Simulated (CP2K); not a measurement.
# GFN1-xTB run of GaHClO (SMILES [O][GaH][Cl])

What is the energy change on altering one bond length of GaHClO at GFN1-xTB? 

The results are computed with CP2K 2026.2.

5 further runs of the same task are left out: 5 set aside as unsound or not needed.

## 1. The system as given

GaHClO: 4 atoms, total charge 0, spin state doublet. As SMILES, `[O][GaH][Cl]`. The shape is that of a PBE0-D4/def2-TZVP optimisation.

Bond lengths: O1–Ga2 1.796 Å, Ga2–Cl3 2.128 Å, Ga2–H4 1.543 Å. Angles: O1–Ga2–Cl3 112.7°, O1–Ga2–H4 122.7°, Cl3–Ga2–H4 124.6°.

## 2. Energy and gradient at GFN1-xTB

The input, gas.inp:

```
&GLOBAL
   PROJECT gas
   RUN_TYPE ENERGY_FORCE
   PRINT_LEVEL MEDIUM
&END GLOBAL

&FORCE_EVAL
   METHOD QS
   &DFT
      CHARGE 0
      MULTIPLICITY 2
      SPIN_POLARIZED T
      &QS
         METHOD XTB
         EPS_DEFAULT 1.0E-10
         &XTB
            GFN_TYPE TBLITE
            &TBLITE
               METHOD GFN1
            &END TBLITE
            CHECK_ATOMIC_CHARGES F
         &END XTB
      &END QS
      &POISSON
         PERIODIC NONE
         POISSON_SOLVER ANALYTIC
      &END POISSON
      &SCF
         SCF_GUESS ATOMIC
         EPS_SCF 1.0E-06
         MAX_SCF 150
         ADDED_MOS 2
         &DIAGONALIZATION
            ALGORITHM STANDARD
         &END DIAGONALIZATION
         &MIXING
            METHOD DIRECT_P_MIXING
            ALPHA 0.4
         &END MIXING
         &SMEAR ON
            METHOD FERMI_DIRAC
            ELECTRONIC_TEMPERATURE [K] 300
         &END SMEAR
      &END SCF
      &PRINT
         &MOMENTS
            PERIODIC F
            REFERENCE COM
            MAX_MOMENT 1
         &END MOMENTS
         &MO ON
            ENERGIES T
            OCCUPATION_NUMBERS T
            NDIGITS 6
            &EACH
               QS_SCF 0
            &END EACH
            ADD_LAST NUMERIC
         &END MO
         &HIRSHFELD OFF
         &END HIRSHFELD
      &END PRINT
   &END DFT
   &SUBSYS
      &CELL
         ABC [angstrom] 14.8 15 13.2
         PERIODIC NONE
      &END CELL
      &COORD
         O     -1.739800    -0.117700    -0.212200
         Ga     0.030900     0.144300    -0.061200
         Cl     1.050700    -1.557300     0.708800
         H      0.713700     1.470500    -0.455700
      &END COORD
      &TOPOLOGY
         &CENTER_COORDINATES
         &END CENTER_COORDINATES
      &END TOPOLOGY
   &END SUBSYS
   &PRINT
      &FORCES ON
      &END FORCES
   &END PRINT
&END FORCE_EVAL
```

Launch:

```console
$ OMP_NUM_THREADS=1 cp2k.psmp -i gas.inp -o gas.out
```

Output:

```text
CP2K| version string:                                       CP2K version 2026.2
[...]
 GLOBAL| Method name                                                        CP2K
[...]
 GLOBAL| Run type                                                   ENERGY_FORCE
[...]
                             - Atoms:                                          4
[...]
                             - Spherical basis functions:                     24
[...]
 Number of electrons:                                                          9
[...]
  *** SCF run converged in    39 steps ***
[...]
  Fermi energy:                                                -0.46144247983773
[...]
 TB_DIPOLE| Moment [Debye]          3.50499840       1.06971626       0.09569565
 TB_DIPOLE| Derivative [a.u.]       0.00000000       0.00000000       0.00000000
[...]
 ENERGY| Total FORCE_EVAL ( QS ) energy [hartree]            -10.783717801645157
 FORCES| Atomic forces [hartree/bohr]
 FORCES|   Atom     x               y               z               |f|
 FORCES|      1  3.03890241E-02  6.65264492E-03  1.80090172E-03   3.11607721E-02
 FORCES|      2 -2.71030842E-02 -2.66048748E-03 -2.82827058E-03   2.73798188E-02
 FORCES|      3  4.98516369E-04  2.00753197E-03 -6.66314580E-04   2.17317240E-03
 FORCES|      4 -3.78445631E-03 -5.99968940E-03  1.69368345E-03   7.29293810E-03
 FORCES| Sum    -1.43114687E-17  3.29597460E-17  7.37257477E-18
 FORCES| Total atomic force                                       3.66813011E-17
[...]
```

Wall time 0.34 s (1 thread of Arm Neoverse V1, shared host).

## 3. The distorted shape

The input, gas.inp:

```
&GLOBAL
 PROJECT_NAME gas
 RUN_TYPE ENERGY_FORCE
 PRINT_LEVEL MEDIUM
&END GLOBAL

&FORCE_EVAL
 METHOD QUICKSTEP
 &DFT
  MULTIPLICITY 2
  UKS T
  &QS
   METHOD XTB
   EPS_DEFAULT 1.0E-10
   &XTB
    GFN_TYPE TBLITE
    &TBLITE
     METHOD GFN1
    &END TBLITE
    CHECK_ATOMIC_CHARGES F
   &END XTB
  &END QS
  &POISSON
   PERIODIC NONE
   POISSON_SOLVER ANALYTIC
  &END POISSON
  &SCF
   SCF_GUESS ATOMIC
   EPS_SCF 1.0E-06
   MAX_SCF 150
   ADDED_MOS 2
   &DIAGONALIZATION
    ALGORITHM STANDARD
   &END DIAGONALIZATION
   &MIXING
    METHOD DIRECT_P_MIXING
    ALPHA 0.4
   &END MIXING
   &SMEAR ON
    METHOD FERMI_DIRAC
    ELECTRONIC_TEMPERATURE [K] 300
   &END SMEAR
  &END SCF
  &PRINT
   &MOMENTS
    PERIODIC F
    REFERENCE COM
    MAX_MOMENT 1
   &END MOMENTS
   &MO ON
    ENERGIES T
    OCCUPATION_NUMBERS T
    NDIGITS 6
    &EACH
     QS_SCF 0
    &END EACH
    ADD_LAST NUMERIC
   &END MO
   &HIRSHFELD OFF
   &END HIRSHFELD
  &END PRINT
 &END DFT
 ! atoms, cell and kinds
 &SUBSYS
  ! box in angstrom
  &CELL
   ABC 14.9 15.2 13.2
   PERIODIC NONE
  &END CELL
  &COORD
   O     -1.841786     0.052470    -0.289205
   Ga    -0.071086     0.314470    -0.138205
   Cl     1.050700    -1.557300     0.708800
   H      0.611714     1.640670    -0.532705
  &END COORD
  &TOPOLOGY
   &CENTER_COORDINATES
   &END CENTER_COORDINATES
  &END TOPOLOGY
 &END SUBSYS
 ! extra output
 &PRINT
  &FORCES ON
  &END FORCES
 &END PRINT
&END FORCE_EVAL
```

Launch:

```console
$ OMP_NUM_THREADS=1 cp2k.psmp -i gas.inp > gas.out 2>&1
```

Output:

```text
CP2K| version string:                                       CP2K version 2026.2
[...]
 GLOBAL| Method name                                                        CP2K
[...]
 GLOBAL| Run type                                                   ENERGY_FORCE
[...]
                             - Atoms:                                          4
[...]
                             - Spherical basis functions:                     24
[...]
 Number of electrons:                                                          9
[...]
  *** SCF run converged in    43 steps ***
[...]
  Fermi energy:                                                -0.46488275859042
[...]
 TB_DIPOLE| Moment [Debye]          3.33261744       1.31220333      -0.01783666
 TB_DIPOLE| Derivative [a.u.]       0.00000000       0.00000000       0.00000000
[...]
 ENERGY| Total FORCE_EVAL ( QS ) energy [hartree]            -10.775007776603836
 FORCES| Atomic forces [hartree/bohr]
 FORCES|   Atom     x               y               z               |f|
 FORCES|      1  3.36445881E-02  3.77373741E-03  3.31849751E-03   3.40178163E-02
 FORCES|      2 -1.51003002E-02 -2.22543868E-02  6.07331487E-03   2.75710346E-02
 FORCES|      3 -1.61366724E-02  2.79276497E-02 -1.25506912E-02   3.46101960E-02
 FORCES|      4 -2.40761552E-03 -9.44700031E-03  3.15887887E-03   1.02479726E-02
 FORCES| Sum    -5.72458747E-17 -4.51028104E-17 -2.16840434E-17
 FORCES| Total atomic force                                       7.60365137E-17
[...]
```

Wall time 0.34 s (1 thread of Arm Neoverse V1, shared host).

## 4. Outcome

At GFN1-xTB:

| quantity | value |
| --- | --- |
| first shape: total energy | -10.78372 Eh |
| first shape: dipole moment (from atomic charges alone) | 3.67 D |
| first shape: HOMO energy (highest over α and β) | -12.66 eV |
| first shape: LUMO energy (lowest over α and β) | -12.46 eV |
| first shape: largest force on an atom | 1.602 eV/Å |
| distorted shape: total energy | -10.77501 Eh |
| distorted shape: dipole moment (from atomic charges alone) | 3.58 D |
| distorted shape: HOMO energy (highest over α and β) | -12.74 eV |
| distorted shape: LUMO energy (lowest over α and β) | -12.56 eV |
| distorted shape: largest force on an atom | 1.780 eV/Å |
| energy change with the Ga2–Cl3 bond stretched from 2.128 to 2.341 Å | 0.237 eV |

With the Ga2–Cl3 bond stretched from 2.128 to 2.341 Å the energy rises by 0.24 eV (22.9 kJ/mol). The first shape isn't relaxed at this level, so the change isn't measured from a minimum. The largest force (first shape) is 1.60 eV/Å: the shape isn't a stationary point for this species at this level. The dipole (first shape) comes from point charges on the atoms alone, without atomic dipoles, so it is partial. The dipole (distorted shape) comes from point charges on the atoms alone, without atomic dipoles, so it is partial.
